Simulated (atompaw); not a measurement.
# A PAW (atompaw) potential for lutetium, from input to tests

Aim: build the potential from the settings below, then test how well it stands in for the atom: scattering, ghost states and the plane-wave cutoff that it needs.

Program: atompaw 4.2.0.5. Reference atom: PBE, scalar-relativistic, spherical and spin-unpolarised. All values are calculated.

### Step 1. The atom and the settings

Typed settings, in words:

```
element                 : lutetium (Lu, Z = 71)
type                    : PAW
frozen core             : [Kr]
valence charge          : 35
reference configuration : 4d10 4f14 5s2 5p6 5d1 6s2 6p0
partial waves           : 5s (bound): rc 1.80 bohr; 6s (bound): rc 1.95 bohr; 5p (bound): rc 2.30 bohr; 6p (bound, empty): rc 2.35 bohr; 4d (bound): rc 0.90 bohr; 5d (bound): rc 2.35 bohr; 4f (bound): rc 1.15 bohr; 4f channel at -0.35 Ry: rc 1.15 bohr
local potential         : bessel scheme, radius 1.60 bohr
core correction         : smooth core density matched at 2.10 bohr
augmentation charge     : sinc compensation charge, radius 2.00 bohr; PAW radius 2.35 bohr; waves and projectors: custom polynom2 7 10 vanderbiltortho
```

The nodes and maxima of the atom's own shells, from an earlier all-electron run, set the scale for the radii.

All-electron outer shells of the reference configuration (PBE, scalar-relativistic, ld1.x):

| shell | level (eV) | outermost node (bohr) | outermost maximum (bohr) |
| --- | --- | --- | --- |
| 4s | -485.71 | 0.25 | 0.44 |
| 4p | -358.18 | 0.25 | 0.47 |
| 4d | -191.92 | 0.23 | 0.48 |
| 5s | -61.06 | 0.57 | 1.04 |
| 5p | -31.66 | 0.61 | 1.19 |
| 4f | -9.62 | – | 0.47 |
| 6s | -4.66 | 1.41 | 3.08 |
| 5d | -1.75 | 0.68 | 1.84 |
| 6p | -1.34 | 1.73 | 4.26 |

### Step 2. Generation

File Lu.input:

```
Lu 71
GGA-PBE scalarrelativistic loggrid 2001 logderivrange -16 5 526
6 6 5 4 0 0
6 1 0
5 2 1
0 0 0
c
c
c
c
v
v
c
c
c
v
v
c
v
v
v
3
2.35 2.00 1.60 2.10
n
n
n
y
-0.35
n
custom polynom2 7 10 vanderbiltortho sinc
bessel
1.80
1.95
2.30
2.35
0.90
2.35
1.15
1.15
PWSCFOUT
UPFDX 0.0125d0 UPFXMIN -7.d0 UPFZMESH 71.d0
END
```

Started as:

```
$ atompaw < Lu.input > Lu.log
```

The output, the file Lu (summary file):

```text
 Completed calculations for Lu (AE)

 Exchange-correlation type: GGA, Perdew-Burke-Ernzerhof

 Radial integration grid is logarithmic 
 r0 =   9.6007809E-05 h =   6.8165544E-03   n =      2001 rmax =   8.0000000E+01

 Scalar relativistic calculation

 AEatom converged in  32 iterations
   nz     =  71.00
   delta  =       2.024955938860E-14

 All Electron Orbital energies:         
  n  l      occupancy      energy
  1  0      2.0000000E+00 -4.6485366E+03
  2  0      2.0000000E+00 -7.9128446E+02
  3  0      2.0000000E+00 -1.7932360E+02
  4  0      2.0000000E+00 -3.5698852E+01
  5  0      2.0000000E+00 -4.4877726E+00
  6  0      2.0000000E+00 -3.4245768E-01
  2  1      6.0000000E+00 -6.9605470E+02
  3  1      6.0000000E+00 -1.5075155E+02
  4  1      6.0000000E+00 -2.6325643E+01
  5  1      6.0000000E+00 -2.3270895E+00
  6  1      0.0000000E+00 -9.8833967E-02
  3  2      1.0000000E+01 -1.1647558E+02
  4  2      1.0000000E+01 -1.4105496E+01
  5  2      1.0000000E+00 -1.2859065E-01
  4  3      1.4000000E+01 -7.0734468E-01

 Total energy
   Total                    :   -29126.68893053200372

 ---
 Completed calculations for Lu (SC)

 Exchange-correlation type: GGA, Perdew-Burke-Ernzerhof

 Radial integration grid is logarithmic 
 r0 =   9.6007809E-05 h =   6.8165544E-03   n =      2001 rmax =   8.0000000E+01

 Scalar relativistic calculation

 SCatom converged in   6 iterations
   nz     =  71.00
   delta  =       1.129007497383E-15

 Valence Electron Orbital energies:         
  n  l      occupancy      energy
   5  0      2.0000000E+00 -4.4877726E+00
   6  0      2.0000000E+00 -3.4245768E-01
   5  1      6.0000000E+00 -2.3270895E+00
   6  1      0.0000000E+00 -9.8833967E-02
   4  2      1.0000000E+01 -1.4105496E+01
   5  2      1.0000000E+00 -1.2859065E-01
   4  3      1.4000000E+01 -7.0734467E-01

 Total energy
   Total                    :   -29126.68893057150490
   Valence                  :    -1889.13517043361571

 PAW parameters: 
       lmax =            3
         rc =    2.3580346097410141     
        irc =         1484
   rc_shape =    2.0021546717115468     
    rc_vloc =    1.6097558255761042     
    rc_core =    2.1000098850248823     
   Vloc: truncated form - Vps(r)=A.sin(qr)/r for r<rc
   Projector type: improved polynomial pseudization + Vanderbilt ortho.
   Sinc^2 compensation charge shape zeroed at   2.0022E+00

 Number of basis functions     8
 No.   n  nodes  l      Energy         Cp coeff         Occ
  1    5    4    0   -0.4487773E+01 -0.2056871E+02  0.2000000E+01
  2    6    5    0   -0.3424577E+00 -0.1759504E+02  0.2000000E+01
  3    5    3    1   -0.2327090E+01  0.1902282E+01  0.6000000E+01
  4    6    4    1   -0.9883397E-01 -0.6794004E+02  0.0000000E+00
  5    4    1    2   -0.1410550E+02 -0.2069263E-01  0.1000000E+02
  6    5    2    2   -0.1285907E+00 -0.1042527E+02  0.1000000E+01
  7    4    0    3   -0.7073447E+00 -0.1298959E+03  0.1400000E+02
  8  999    1    3   -0.3500000E+00 -0.1252170E+03  0.0000000E+00

 Eigenvalues of overlap operator (in the basis of projectors):
    1        3.54305125E-01
    2        1.77526298E+00
    3        4.79401547E+00
    4        2.91626011E+01
    5        3.29810640E+01
    6        4.33146772E+02
    7        3.71729493E+03
    8        6.93418510E+05

 Orbital leakage outside PAW augmentation regions
   orb  is_core?  %out_of_sphere
   1 0    T           0.00
   2 0    T           0.00
   3 0    T          -0.00
   4 0    T           0.00
   5 0    F           0.91
   6 0    F          86.04
   2 1    T          -0.00
   3 1    T           0.00
   4 1    T           0.00
   5 1    F           4.61
   6 1    F          96.74
   3 2    T          -0.00
   4 2    F           0.00
   5 2    F          56.39
   4 3    F           0.73

 Summary of PAW energies
   Total valence energy     :  -1889.13587969123955
   Smooth energy            :    516.97950144798472
   One center               :  -2406.11538113922416
   Smooth kinetic           :    520.87770217196282
   Vloc energy              :      3.57619064424800
   Smooth exch-corr         :    -17.77516872053598
   One-center xc            :   -582.50359590472567
```

It took 8.1 s on 1 thread of AMD EPYC 9R45, shared host.

All-electron and pseudo partial waves u(r) = r·R(r), from the program's wave files:

```csv
r (bohr),5d AE,5d PS,6p AE,6p PS
0.090,0.1331,0.0002,-0.0117,-0.0007
0.181,0.0889,0.0013,-0.0615,-0.0029
0.271,-0.0974,0.0043,0.0335,-0.0063
0.362,-0.2167,0.0103,0.1000,-0.0110
0.452,-0.2271,0.0197,0.0938,-0.0166
0.542,-0.1634,0.0335,0.0421,-0.0228
0.633,-0.0626,0.0524,-0.0252,-0.0295
0.723,0.0473,0.0763,-0.0869,-0.0360
0.813,0.1530,0.1056,-0.1349,-0.0420
0.904,0.2487,0.1405,-0.1669,-0.0471
0.994,0.3300,0.1799,-0.1828,-0.0506
1.085,0.3984,0.2238,-0.1850,-0.0521
1.175,0.4531,0.2704,-0.1761,-0.0512
1.265,0.4963,0.3185,-0.1585,-0.0473
1.356,0.5300,0.3674,-0.1342,-0.0402
1.446,0.5547,0.4142,-0.1056,-0.0296
1.537,0.5726,0.4581,-0.0735,-0.0154
1.627,0.5842,0.4964,-0.0400,0.0022
1.717,0.5910,0.5284,-0.0056,0.0231
1.808,0.5940,0.5533,0.0293,0.0472
1.898,0.5936,0.5700,0.0633,0.0734
1.988,0.5908,0.5791,0.0965,0.1014
2.079,0.5858,0.5814,0.1289,0.1307
2.169,0.5794,0.5783,0.1596,0.1601
2.260,0.5716,0.5715,0.1892,0.1892
2.350,0.5630,0.5630,0.2169,0.2169
```

### Step 3. Logarithmic derivatives

Taken from the files of the generation run. The phase is arctan(r·u′/u) with u = r·R, unwrapped, with energies in Ry. A pole is an energy at which the radial function vanishes at the test radius. The pseudo phase is shifted by a multiple of π to meet the all-electron one at the reference energy. Levels narrower than the energy grid can be missing from the poles. The last column is the largest difference on the grid between −1 and +1 Ry.

| channel | radius (bohr) | reference (Ry) | poles AE | poles PS | window around the reference with phases within 0.05 rad (Ry) | largest difference near zero (rad) |
| --- | --- | --- | --- | --- | --- | --- |
| s | 2.36 | -0.34 | -4.36, 4.62 | -4.36, 4.38 | the whole range | 0.004 |
| p | 2.36 | -0.10 | -1.96 | -1.96 | below 1.8 | 0.002 |
| d | 2.36 | -0.13 | -14.10, 1.32 | 2.05, 2.63 | -14.1 to 0.6 | 0.057 |
| f | 2.36 | -0.71 | -0.66 | -0.66 | the whole range | 0.000 |

Phases (rad) along the scan:

```
E (Ry)    d AE    d PS    p AE    p PS
-16.00   1.464  -1.672   1.461   1.460
-15.04   1.460  -1.675   1.457   1.457
-14.08  -1.684  -1.677   1.453   1.452
-13.12  -1.689  -1.682   1.448   1.448
-12.16  -1.694  -1.686   1.443   1.442
-11.20  -1.699  -1.690   1.437   1.436
-10.24  -1.705  -1.695   1.430   1.429
 -9.28  -1.712  -1.701   1.422   1.421
 -8.32  -1.720  -1.708   1.412   1.411
 -7.36  -1.730  -1.716   1.399   1.398
 -6.40  -1.743  -1.726   1.383   1.381
 -5.44  -1.759  -1.739   1.359   1.358
 -4.48  -1.780  -1.757   1.320   1.318
 -3.52  -1.811  -1.783   1.226   1.224
 -2.56  -1.863  -1.828  -0.263  -0.265
 -1.60  -1.972  -1.930  -1.673  -1.673
 -0.64  -2.418  -2.374  -1.805  -1.805
  0.32  -4.320  -4.287  -1.943  -1.943
  1.28  -4.705  -4.629  -2.262  -2.272
  2.24  -4.842  -4.730  -3.430  -3.536
  3.20  -4.975  -7.902  -4.296  -4.359
  4.16  -5.255  -7.936  -4.525  -4.573
```

### Step 4. Cutoff and ghost test in a Bessel basis

A separate test, outside the generator: the pseudo-atom's Hamiltonian at the reference potential is diagonalised in spherical Bessel functions j_l(qr) that vanish at 20 bohr, with q² up to the cutoff.

Even at 400 Ry an occupied level stays 10390 mRy from its reference, so no cutoffs are read. The ghost test is not conclusive.

### Step 5. Summary of results

| quantity | value |
| --- | --- |
| cutoffs | not determined |
| bound ghosts | not determined |
| largest phase difference near zero energy, channels read | 0.057 rad |
| lowest eigenvalue of the overlap (Bessel basis) | 0.406 (s) |
| share of valence orbitals outside the PAW sphere | 5s 1 %, 6s 86 %, 5p 5 %, 6p 97 %, 4d 0 %, 5d 56 %, 4f 1 % |
| UPF file | written |

Even at 400 Ry an occupied level stays 10390 mRy from its reference, so no cutoffs are read. Ghosts could not be judged. Near zero energy the largest phase difference among the channels read is 0.06 rad, in the d channel. These are tests on the free atom; a crystal test is still owed.
